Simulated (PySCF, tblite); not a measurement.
# C6H8Cl3NZn, a cluster of ions: infrared bands, NMR shifts, interaction energy, core binding energies and electronic excitations, part 2 of 4

tblite 0.8.0 and PySCF 2.14.0. Atoms count from 0, parts from 1.

### 5 Interaction energy: PBE0-D3(BJ)/def2-SVPD

The job: settings as JSON, then the geometry in Å.

```
{"job": {"kind": "inter", "xc": "PBE0", "basis": "def2-SVPD", "disp": "d3bj", "pairs": false}, "charge": 0, "multiplicity": 1, "parts": [{"atoms": "0-14", "charge": 1, "multiplicity": 1}, {"atoms": "15-18", "charge": -1, "multiplicity": 1}]}
C      2.189048    -0.108414    -0.178124
N      0.752412    -0.061050    -0.110473
C      0.111282     1.101900     0.043320
C     -1.251822     1.148965     0.217386
C     -1.975372    -0.041456     0.246421
C     -1.294846    -1.234647     0.103199
C      0.083338    -1.216062    -0.044063
H      2.509513    -0.782339    -0.970669
H      2.602995     0.882482    -0.346522
H      2.541965    -0.500918     0.781769
H      0.707222     2.001959     0.026825
H     -1.742128     2.101005     0.337696
H     -3.045437    -0.027827     0.381694
H     -1.786641    -2.194109     0.143798
H      0.628697    -2.139037    -0.161679
Cl    -0.589010    -4.337783     0.968763
Zn     0.329307    -3.666833     2.908649
Cl     0.940304    -4.711128     4.715843
Cl     1.031223    -1.494653     2.512139
```

Method: PBE0-D3(BJ)/def2-SVPD interaction energy, counterpoise and uncorrected, gas phase.

What it wrote:

```text
part 1, own basis, geometry of the cluster
coarse grid: 12544 points
cycle   1  E = -287.3513577604  dE =  1.458e+00  |g| = 3.782e-01  |ddm| = 1.064e+01
cycle   2  E = -287.2695739688  dE =  8.178e-02  |g| = 6.964e-01  |ddm| = 2.325e+00
cycle   3  E = -287.3892088274  dE = -1.196e-01  |g| = 4.751e-02  |ddm| = 1.413e+00
cycle   4  E = -287.3894760054  dE = -2.672e-04  |g| = 3.552e-02  |ddm| = 2.046e-01
cycle   5  E = -287.3897983039  dE = -3.223e-04  |g| = 4.909e-03  |ddm| = 1.078e-01
cycle   6  E = -287.3898036735  dE = -5.370e-06  |g| = 1.647e-03  |ddm| = 1.460e-02
final grid: 121216 points
cycle   7  E = -287.4283343923  dE = -4.273e-05  |g| = 6.007e-03  |ddm| = 2.705e-01
cycle   8  E = -287.4283350537  dE = -6.614e-07  |g| = 5.893e-03  |ddm| = 4.509e-02
cycle   9  E = -287.4283441383  dE = -9.085e-06  |g| = 1.044e-03  |ddm| = 2.654e-02
cycle  10  E = -287.4283443889  dE = -2.506e-07  |g| = 3.771e-04  |ddm| = 3.149e-03
cycle  11  E = -287.4283444234  dE = -3.451e-08  |g| = 5.215e-05  |ddm| = 1.033e-03
cycle  12  E = -287.4283444239  dE = -4.803e-10  |g| = 2.557e-05  |ddm| = 2.757e-04
converged SCF energy = -287.4283444239

part 2, own basis, geometry of the cluster
coarse grid: 26392 points
cycle   1  E = -3158.8146248516  dE = -4.477e-01  |g| = 6.523e-01  |ddm| = 2.415e+00
cycle   2  E = -3158.7528137315  dE =  6.181e-02  |g| = 9.161e-01  |ddm| = 1.702e+00
cycle   3  E = -3158.9076920939  dE = -1.549e-01  |g| = 6.952e-02  |ddm| = 9.351e-01
cycle   4  E = -3158.9086646438  dE = -9.725e-04  |g| = 1.434e-02  |ddm| = 8.647e-02
cycle   5  E = -3158.9086965974  dE = -3.195e-05  |g| = 3.553e-03  |ddm| = 1.519e-02
cycle   6  E = -3158.9087006342  dE = -4.037e-06  |g| = 4.583e-04  |ddm| = 4.455e-03
final grid: 48280 points
cycle   7  E = -3158.9087314562  dE = -7.128e-08  |g| = 4.287e-04  |ddm| = 1.341e-03
cycle   8  E = -3158.9087314559  dE =  2.910e-10  |g| = 4.213e-04  |ddm| = 8.543e-04
cycle   9  E = -3158.9087315084  dE = -5.248e-08  |g| = 3.144e-05  |ddm| = 4.497e-04
cycle  10  E = -3158.9087315086  dE = -1.828e-10  |g| = 9.055e-06  |ddm| = 3.892e-05
converged SCF energy = -3158.9087315086

part 1, own basis, relaxed alone
coarse grid: 12544 points
cycle   1  E = -287.3523405856  dE =  1.438e+00  |g| = 3.801e-01  |ddm| = 1.093e+01
cycle   2  E = -287.2697592616  dE =  8.258e-02  |g| = 7.002e-01  |ddm| = 2.293e+00
cycle   3  E = -287.3904822143  dE = -1.207e-01  |g| = 4.750e-02  |ddm| = 1.404e+00
cycle   4  E = -287.3907401821  dE = -2.580e-04  |g| = 3.606e-02  |ddm| = 2.106e-01
cycle   5  E = -287.3910730378  dE = -3.329e-04  |g| = 4.897e-03  |ddm| = 1.120e-01
cycle   6  E = -287.3910783661  dE = -5.328e-06  |g| = 1.662e-03  |ddm| = 1.435e-02
final grid: 121216 points
cycle   7  E = -287.4298226918  dE = -4.304e-05  |g| = 5.940e-03  |ddm| = 2.737e-01
cycle   8  E = -287.4298234571  dE = -7.654e-07  |g| = 5.779e-03  |ddm| = 4.342e-02
cycle   9  E = -287.4298322495  dE = -8.792e-06  |g| = 9.722e-04  |ddm| = 2.614e-02
cycle  10  E = -287.4298324625  dE = -2.130e-07  |g| = 3.880e-04  |ddm| = 3.146e-03
cycle  11  E = -287.4298324993  dE = -3.684e-08  |g| = 5.297e-05  |ddm| = 9.856e-04
cycle  12  E = -287.4298324998  dE = -4.953e-10  |g| = 2.738e-05  |ddm| = 2.835e-04
converged SCF energy = -287.4298324998

part 2, own basis, relaxed alone
coarse grid: 26392 points
cycle   1  E = -3158.8220674522  dE = -4.611e-01  |g| = 6.474e-01  |ddm| = 2.415e+00
cycle   2  E = -3158.7627453425  dE =  5.932e-02  |g| = 9.063e-01  |ddm| = 1.687e+00
cycle   3  E = -3158.9128146401  dE = -1.501e-01  |g| = 6.969e-02  |ddm| = 9.226e-01
cycle   4  E = -3158.9137924881  dE = -9.778e-04  |g| = 1.339e-02  |ddm| = 8.586e-02
cycle   5  E = -3158.9138196248  dE = -2.714e-05  |g| = 3.448e-03  |ddm| = 1.443e-02
cycle   6  E = -3158.9138234554  dE = -3.831e-06  |g| = 4.292e-04  |ddm| = 4.337e-03
final grid: 48280 points
cycle   7  E = -3158.9138258349  dE = -4.593e-08  |g| = 3.922e-04  |ddm| = 1.208e-03
cycle   8  E = -3158.9138258356  dE = -7.167e-10  |g| = 3.792e-04  |ddm| = 7.800e-04
cycle   9  E = -3158.9138258801  dE = -4.451e-08  |g| = 4.056e-05  |ddm| = 4.136e-04
cycle  10  E = -3158.9138258803  dE = -2.656e-10  |g| = 6.892e-06  |ddm| = 4.155e-05
converged SCF energy = -3158.9138258803

cluster
final grid: 169496 points
cycle   1  E = -3446.4544761779  dE = -2.564e-02  |g| = 1.282e-01  |ddm| = 5.068e+00
cycle   2  E = -3446.4494560635  dE =  5.020e-03  |g| = 1.870e-01  |ddm| = 9.282e-01
cycle   3  E = -3446.4591979422  dE = -9.742e-03  |g| = 3.467e-02  |ddm| = 5.499e-01
cycle   4  E = -3446.4595320517  dE = -3.341e-04  |g| = 4.387e-03  |ddm| = 1.111e-01
cycle   5  E = -3446.4595357018  dE = -3.650e-06  |g| = 2.942e-03  |ddm| = 1.791e-02
cycle   6  E = -3446.4595376687  dE = -1.967e-06  |g| = 1.175e-03  |ddm| = 9.048e-03
cycle   7  E = -3446.4595380373  dE = -3.687e-07  |g| = 2.695e-04  |ddm| = 3.745e-03
cycle   8  E = -3446.4595380575  dE = -2.017e-08  |g| = 8.889e-05  |ddm| = 1.154e-03
cycle   9  E = -3446.4595380599  dE = -2.387e-09  |g| = 3.257e-05  |ddm| = 3.465e-04
cycle  10  E = -3446.4595380601  dE = -2.574e-10  |g| = 7.201e-06  |ddm| = 1.164e-04
converged SCF energy = -3446.4595380601

part 1 in the basis of the cluster
final grid: 169496 points
cycle   1  E = -287.4291847568  dE = -8.372e-04  |g| = 1.744e-03  |ddm| = 2.839e+00
cycle   2  E = -287.4291861889  dE = -1.432e-06  |g| = 7.510e-04  |ddm| = 1.131e-01
cycle   3  E = -287.4291861800  dE =  8.874e-09  |g| = 7.696e-04  |ddm| = 7.159e-03
cycle   4  E = -287.4291863380  dE = -1.580e-07  |g| = 1.578e-04  |ddm| = 2.259e-03
cycle   5  E = -287.4291863443  dE = -6.278e-09  |g| = 3.131e-05  |ddm| = 5.295e-04
cycle   6  E = -287.4291863445  dE = -2.152e-10  |g| = 9.792e-06  |ddm| = 9.308e-05
converged SCF energy = -287.4291863445

part 2 in the basis of the cluster
final grid: 169496 points
cycle   1  E = -3158.9129549611  dE = -4.222e-03  |g| = 6.373e-03  |ddm| = 3.453e+00
cycle   2  E = -3158.9129643136  dE = -9.353e-06  |g| = 4.159e-03  |ddm| = 1.278e-01
cycle   3  E = -3158.9129674823  dE = -3.169e-06  |g| = 1.426e-03  |ddm| = 1.173e-02
cycle   4  E = -3158.9129677057  dE = -2.234e-07  |g| = 5.272e-04  |ddm| = 3.443e-03
cycle   5  E = -3158.9129677546  dE = -4.894e-08  |g| = 7.846e-05  |ddm| = 1.060e-03
cycle   6  E = -3158.9129677561  dE = -1.447e-09  |g| = 2.035e-05  |ddm| = 2.030e-04
cycle   7  E = -3158.9129677562  dE = -1.178e-10  |g| = 3.008e-06  |ddm| = 5.685e-05
converged SCF energy = -3158.9129677562

Interaction energy (kcal/mol)
  counterpoise      -77.862
  uncorrected       -81.045
  dispersion part    -4.202
  deformation         4.093
  binding           -73.769

Decomposition of the uncorrected value (kcal/mol)
  electrostatic     -88.901
  Pauli              31.326
  orbital           -19.268
  dispersion         -4.202

Charge of each part in the cluster: 0.900 -0.900
```

Wall time 5.5 min (1 thread of Intel Xeon at 2.70GHz, shared host); peak memory 0.91 GiB.

Contacts at this geometry (a selection, picked against the atoms' radii; other short pairs can be missing):

| atoms | distance (Å) | kind (by distance and angle) | angle (°) |
| --- | --- | --- | --- |
| H9···Cl18 | 2.50 | weak hydrogen bond | 124 |
| H13···Cl15 | 2.59 | weak hydrogen bond | 122 |

The decomposition goes in steps from the parts' own densities: electrostatics between them unchanged, then the rise on making their orbitals orthogonal (called Pauli here; it holds the exchange-correlation between the parts too, so it can be small or negative at long range), then orbital relaxation, then the dispersion term. Charges of the parts share the cluster's density out in proportion to the parts' own densities.

The SCF energies in the log hold no dispersion term; the tabulated energies do.

The parts:

```csv
part,SMILES,deformation (kcal/mol),HOMO alone (eV),charge in the cluster (e)
1,C[n+]1ccccc1,0.92,-13.18,0.900
2,[Cl][Zn-]([Cl])[Cl],3.17,-4.15,-0.900
```

0.44 electrons are displaced on forming the cluster; the change lies nearest to Cl15, Cl18 about 14 % each; Cl17 8 %; C6 7 %.

### 6 X-ray photoelectron lines: SCAN, X2C

The job, as its differences from that of step 5:

```diff
@@ -1,2 +1,2 @@
-{"job": {"kind": "inter", "xc": "PBE0", "basis": "def2-SVPD", "disp": "d3bj", "pairs": false}, "charge": 0, "multiplicity": 1, "parts": [{"atoms": "0-14", "charge": 1, "multiplicity": 1}, {"atoms": "15-18", "charge": -1, "multiplicity": 1}]}
+{"job": {"kind": "xps", "holes": 3}, "charge": 0, "multiplicity": 1, "parts": [{"atoms": "0-14", "charge": 1, "multiplicity": 1}, {"atoms": "15-18", "charge": -1, "multiplicity": 1}]}
 C      2.189048    -0.108414    -0.178124
```

With the program's defaults for keys left out, this is: delta-SCF UKS SCAN, pcX-2 on the ionised atom, pcseg-1 elsewhere, spin-free X2C.

What it wrote:

```text
ground state, core basis on atom 0 (C), 254 functions
  cycle   1  E = -3464.83550365  |g| = 1.15e+00
  cycle   2  E = -3464.32899166  |g| = 1.77e+00
  cycle   3  E = -3465.06299311  |g| = 3.24e-01
  cycle   4  E = -3465.08685536  |g| = 1.53e-01
  cycle   5  E = -3465.09163213  |g| = 5.87e-02
  cycle   6  E = -3465.09264940  |g| = 1.07e-02
  cycle   7  E = -3465.09267493  |g| = 5.36e-03
  cycle   8  E = -3465.09268603  |g| = 1.86e-03
  cycle   9  E = -3465.09268505  |g| = 8.12e-04
  cycle  10  E = -3465.09268628  |g| = 1.97e-04
  E(ground) = -3465.30987075 Eh
hole in C 1s of atom 0
  cycle   1  E = -3453.75738946  |g| = 1.50e+00
  cycle   2  E = -3436.91553506  |g| = 4.42e+00
  cycle   3  E = -3453.85144450  |g| = 8.69e-01
  cycle   4  E = -3452.78659252  |g| = 1.19e+00
  cycle   5  E = -3454.19566886  |g| = 4.08e-01
  cycle   6  E = -3454.29495440  |g| = 1.87e-01
  cycle   7  E = -3454.31019838  |g| = 1.06e-01
  cycle   8  E = -3454.31736134  |g| = 4.42e-02
  cycle   9  E = -3454.31854244  |g| = 1.41e-02
  cycle  10  E = -3454.31863493  |g| = 6.38e-03
  cycle  11  E = -3454.31865637  |g| = 3.42e-03
  cycle  12  E = -3454.31866284  |g| = 6.14e-04
  cycle  13  E = -3454.31866327  |g| = 3.58e-04
  E(ion) = -3454.53450799 Eh   <S^2> = 0.7673   hole on atom = 1.000   binding energy = 293.213 eV
ground state, core basis on atom 5 (C), 254 functions
  cycle   1  E = -3465.09545231  |g| = 5.98e-02
  cycle   2  E = -3465.09534240  |g| = 3.21e-02
  cycle   3  E = -3465.09538173  |g| = 2.87e-02
  cycle   4  E = -3465.09557639  |g| = 9.66e-03
  cycle   5  E = -3465.09560043  |g| = 1.47e-03
  cycle   6  E = -3465.09560076  |g| = 3.56e-04
  E(ground) = -3465.31344097 Eh
hole in C 1s of atom 5
  cycle   1  E = -3453.78453749  |g| = 1.52e+00
  cycle   2  E = -3447.00990511  |g| = 2.99e+00
  cycle   3  E = -3453.60937275  |g| = 1.02e+00
  cycle   4  E = -3454.31645671  |g| = 3.47e-01
  cycle   5  E = -3452.83585719  |g| = 1.09e+00
  cycle   6  E = -3454.35155139  |g| = 2.19e-01
  cycle   7  E = -3453.29325477  |g| = 7.83e-01
  cycle   8  E = -3454.37380741  |g| = 8.23e-02
  cycle   9  E = -3454.37819966  |g| = 4.14e-02
  cycle  10  E = -3453.36982914  |g| = 7.65e-01
  cycle  11  E = -3453.98581511  |g| = 5.82e-01
  cycle  12  E = -3454.17422371  |g| = 3.75e-01
  cycle  13  E = -3454.18337569  |g| = 3.64e-01
  cycle  14  E = -3454.23563201  |g| = 3.32e-01
  cycle  15  E = -3454.19137783  |g| = 3.58e-01
  cycle  16  E = -3454.18834033  |g| = 3.61e-01
  cycle  17  E = -3454.22236291  |g| = 3.42e-01
  cycle  18  E = -3454.19734559  |g| = 3.56e-01
  cycle  19  E = -3454.18697487  |g| = 3.65e-01
  cycle  20  E = -3454.33255116  |g| = 2.58e-01
  cycle  21  E = -3454.36690648  |g| = 1.15e-01
  cycle  22  E = -3454.37114417  |g| = 9.06e-02
  cycle  23  E = -3454.37339912  |g| = 7.71e-02
  cycle  24  E = -3454.19124819  |g| = 3.55e-01
  cycle  25  E = -3454.19705243  |g| = 3.50e-01
  cycle  26  E = -3454.18964758  |g| = 3.56e-01
  cycle  27  E = -3454.18863793  |g| = 3.57e-01
  cycle  28  E = -3454.19092500  |g| = 3.55e-01
  cycle  29  E = -3454.19322242  |g| = 3.53e-01
  cycle  30  E = -3454.19280135  |g| = 3.53e-01
  cycle  31  E = -3454.37776979  |g| = 4.74e-02
  cycle  32  E = -3454.37682013  |g| = 5.38e-02
  cycle  33  E = -3454.37877183  |g| = 3.84e-02
  cycle  34  E = -3454.37898841  |g| = 3.43e-02
  cycle  35  E = -3454.37878624  |g| = 3.84e-02
  cycle  36  E = -3454.37901689  |g| = 3.57e-02
  cycle  37  E = -3454.37908486  |g| = 3.49e-02
  cycle  38  E = -3454.37925804  |g| = 3.28e-02
  cycle  39  E = -3454.38016008  |g| = 1.87e-02
  cycle  40  E = -3454.38056753  |g| = 6.00e-03
  cycle  41  E = -3454.38061062  |g| = 1.59e-03
  cycle  42  E = -3454.38060920  |g| = 1.22e-03
  cycle  43  E = -3454.38060343  |g| = 2.92e-03
  cycle  44  E = -3454.38060963  |g| = 1.62e-03
  cycle  45  E = -3454.38061295  |g| = 6.70e-04
  cycle  46  E = -3454.38061146  |g| = 1.43e-03
  cycle  47  E = -3454.38061187  |g| = 1.17e-03
  cycle  48  E = -3454.38061336  |g| = 5.66e-04
  cycle  49  E = -3454.38061310  |g| = 4.16e-04
  E(ion) = -3454.59729855 Eh   <S^2> = 0.8989   hole on atom = 1.000   binding energy = 291.601 eV
ground state, core basis on atom 18 (Cl), 265 functions
  cycle   1  E = -3465.27704498  |g| = 4.87e-01
  cycle   2  E = -3465.27711941  |g| = 5.41e-02
  cycle   3  E = -3465.27667232  |g| = 5.79e-02
  cycle   4  E = -3465.27724030  |g| = 2.19e-02
  cycle   5  E = -3465.27737585  |g| = 6.38e-03
  cycle   6  E = -3465.27738808  |g| = 9.66e-04
  cycle   7  E = -3465.27738939  |g| = 3.13e-04
  E(ground) = -3465.47664144 Eh
hole in Cl 2p of atom 18
  cycle   1  E = -3457.27005564  |g| = 1.72e+00
  cycle   2  E = -3457.32747369  |g| = 1.24e+00
  cycle   3  E = -3457.69563931  |g| = 3.12e-01
  cycle   4  E = -3457.71994392  |g| = 2.51e-01
  cycle   5  E = -3457.75320736  |g| = 7.59e-02
  cycle   6  E = -3457.75611437  |g| = 2.66e-02
  cycle   7  E = -3457.75643312  |g| = 1.47e-02
  cycle   8  E = -3457.75651673  |g| = 3.09e-03
  cycle   9  E = -3457.75652106  |g| = 1.83e-03
  cycle  10  E = -3457.75652290  |g| = 3.37e-04
  E(ion) = -3457.96377293 Eh   <S^2> = 0.7519   hole on atom = 1.001   binding energy = 204.436 eV
  2p3/2 = 203.872 eV   2p1/2 = 205.525 eV

== part 1 alone, relaxed ==
ground state, core basis on atom 0 (C), 169 functions
  cycle   1  E = -287.84614104  |g| = 4.20e-01
  cycle   2  E = -287.69111643  |g| = 8.63e-01
  cycle   3  E = -287.88698420  |g| = 1.35e-01
  cycle   4  E = -287.89140153  |g| = 5.34e-02
  cycle   5  E = -287.89214054  |g| = 1.19e-02
  cycle   6  E = -287.89217108  |g| = 5.43e-03
  cycle   7  E = -287.89217871  |g| = 9.68e-04
  cycle   8  E = -287.89217973  |g| = 6.83e-04
  cycle   9  E = -287.89217914  |g| = 1.17e-04
  E(ground) = -287.90698721 Eh
hole in C 1s of atom 0
  cycle   1  E = -276.42631555  |g| = 1.50e+00
  cycle   2  E = -274.88217728  |g| = 2.17e+00
  cycle   3  E = -276.67820350  |g| = 7.66e-01
  cycle   4  E = -276.86021663  |g| = 4.97e-01
  cycle   5  E = -276.96314045  |g| = 1.65e-01
  cycle   6  E = -276.97519323  |g| = 7.85e-02
  cycle   7  E = -276.97844172  |g| = 1.58e-02
  cycle   8  E = -276.97857580  |g| = 6.91e-03
  cycle   9  E = -276.97860891  |g| = 2.58e-03
  cycle  10  E = -276.97861284  |g| = 3.12e-03
  cycle  11  E = -276.97862094  |g| = 9.36e-04
  cycle  12  E = -276.97862360  |g| = 7.22e-04
  cycle  13  E = -276.97862465  |g| = 6.65e-04
  cycle  14  E = -276.97862784  |g| = 5.57e-04
  cycle  15  E = -276.97863195  |g| = 4.64e-04
  E(ion) = -276.99227502 Eh   <S^2> = 0.7674   hole on atom = 1.000   binding energy = 297.004 eV
ground state, core basis on atom 5 (C), 169 functions
  cycle   1  E = -287.89540888  |g| = 5.98e-02
  cycle   2  E = -287.89532085  |g| = 3.10e-02
  cycle   3  E = -287.89536729  |g| = 2.72e-02
  cycle   4  E = -287.89554060  |g| = 8.38e-03
  cycle   5  E = -287.89555932  |g| = 1.66e-03
  cycle   6  E = -287.89556082  |g| = 3.28e-04
  E(ground) = -287.91123760 Eh
hole in C 1s of atom 5
  cycle   1  E = -276.44074881  |g| = 1.51e+00
  cycle   2  E = -275.34461009  |g| = 2.03e+00
  cycle   3  E = -276.80553800  |g| = 6.13e-01
  cycle   4  E = -276.88666769  |g| = 4.82e-01
  cycle   5  E = -277.01467094  |g| = 1.10e-01
  cycle   6  E = -277.01852110  |g| = 6.01e-02
  cycle   7  E = -277.02059481  |g| = 1.75e-02
  cycle   8  E = -277.02080941  |g| = 7.33e-03
  cycle   9  E = -277.02088864  |g| = 4.70e-03
  cycle  10  E = -277.02096468  |g| = 4.20e-03
  cycle  11  E = -277.02102404  |g| = 2.96e-03
  cycle  12  E = -277.02107246  |g| = 1.80e-03
  cycle  13  E = -277.02107864  |g| = 9.70e-04
  cycle  14  E = -277.02108061  |g| = 5.55e-04
  cycle  15  E = -277.02108051  |g| = 2.42e-04
  E(ion) = -277.03547631 Eh   <S^2> = 0.8062   hole on atom = 1.000   binding energy = 295.945 eV

== part 2 alone, relaxed ==
ground state, core basis on atom 3 (Cl), 127 functions
  cycle   1  E = -3177.08098586  |g| = 1.08e+00
  cycle   2  E = -3176.74155249  |g| = 1.59e+00
  cycle   3  E = -3177.28340721  |g| = 1.59e-01
  cycle   4  E = -3177.28951158  |g| = 5.14e-02
  cycle   5  E = -3177.29011905  |g| = 8.12e-03
  cycle   6  E = -3177.29013586  |g| = 6.04e-03
  cycle   7  E = -3177.29014075  |g| = 6.76e-04
  cycle   8  E = -3177.29014255  |g| = 2.48e-04
  E(ground) = -3177.47096810 Eh
hole in Cl 2p of atom 3
  cycle   1  E = -3169.42192944  |g| = 1.71e+00
  cycle   2  E = -3169.53484639  |g| = 1.19e+00
  cycle   3  E = -3169.86717449  |g| = 1.97e-01
  cycle   4  E = -3169.87749110  |g| = 1.52e-01
  cycle   5  E = -3169.89104096  |g| = 5.32e-02
  cycle   6  E = -3169.89188077  |g| = 1.61e-02
  cycle   7  E = -3169.89197903  |g| = 2.81e-03
  cycle   8  E = -3169.89198202  |g| = 7.34e-04
  cycle   9  E = -3169.89198058  |g| = 9.87e-05
  E(ion) = -3170.08115978 Eh   <S^2> = 0.7519   hole on atom = 1.001   binding energy = 201.087 eV
  2p3/2 = 200.514 eV   2p1/2 = 202.168 eV
```

Run time: 3.4 min. Hardware: 1 thread of Intel Xeon at 2.70GHz, shared host; peak memory 1.1 GiB.

The holes in one table. −ε is the ground-state orbital energy:

```
        hole  stands for              environment  ΔSCF (eV; 2p as the shell's mean)  −ε (eV)   ⟨S²⟩
   C1s on C0          C0  carbon bonded to N, 3 H                             293.21    276.1  0.767
   C1s on C5          C5  carbon bonded to 2 C, H                  291.60 (doubtful)    275.4  0.899
Cl2p on Cl18        Cl18    chlorine bonded to Zn                             204.42    191.9  0.752
```

Doubtful: the ion did not converge, its hole moved, or its ⟨S²⟩ is well above 0.75.

With the spin-orbit splitting: Cl18 2p3/2 203.87, 2p1/2 205.53 eV. The table gives each 2p level as the mean over the whole 2p shell (two parts 2p3/2, one part 2p1/2), which differs a little from the single hole in the log.

What binding changes (parts relaxed alone, same level, their own basis):

| hole | alone (eV) | in the cluster | change (eV) |
| --- | --- | --- | --- |
| C1s on C0 | 297.00 | 293.21 | -3.79 |
| Cl2p on Cl18 | 201.07 | 204.42 | +3.36 |

[end of part 2 of 4]
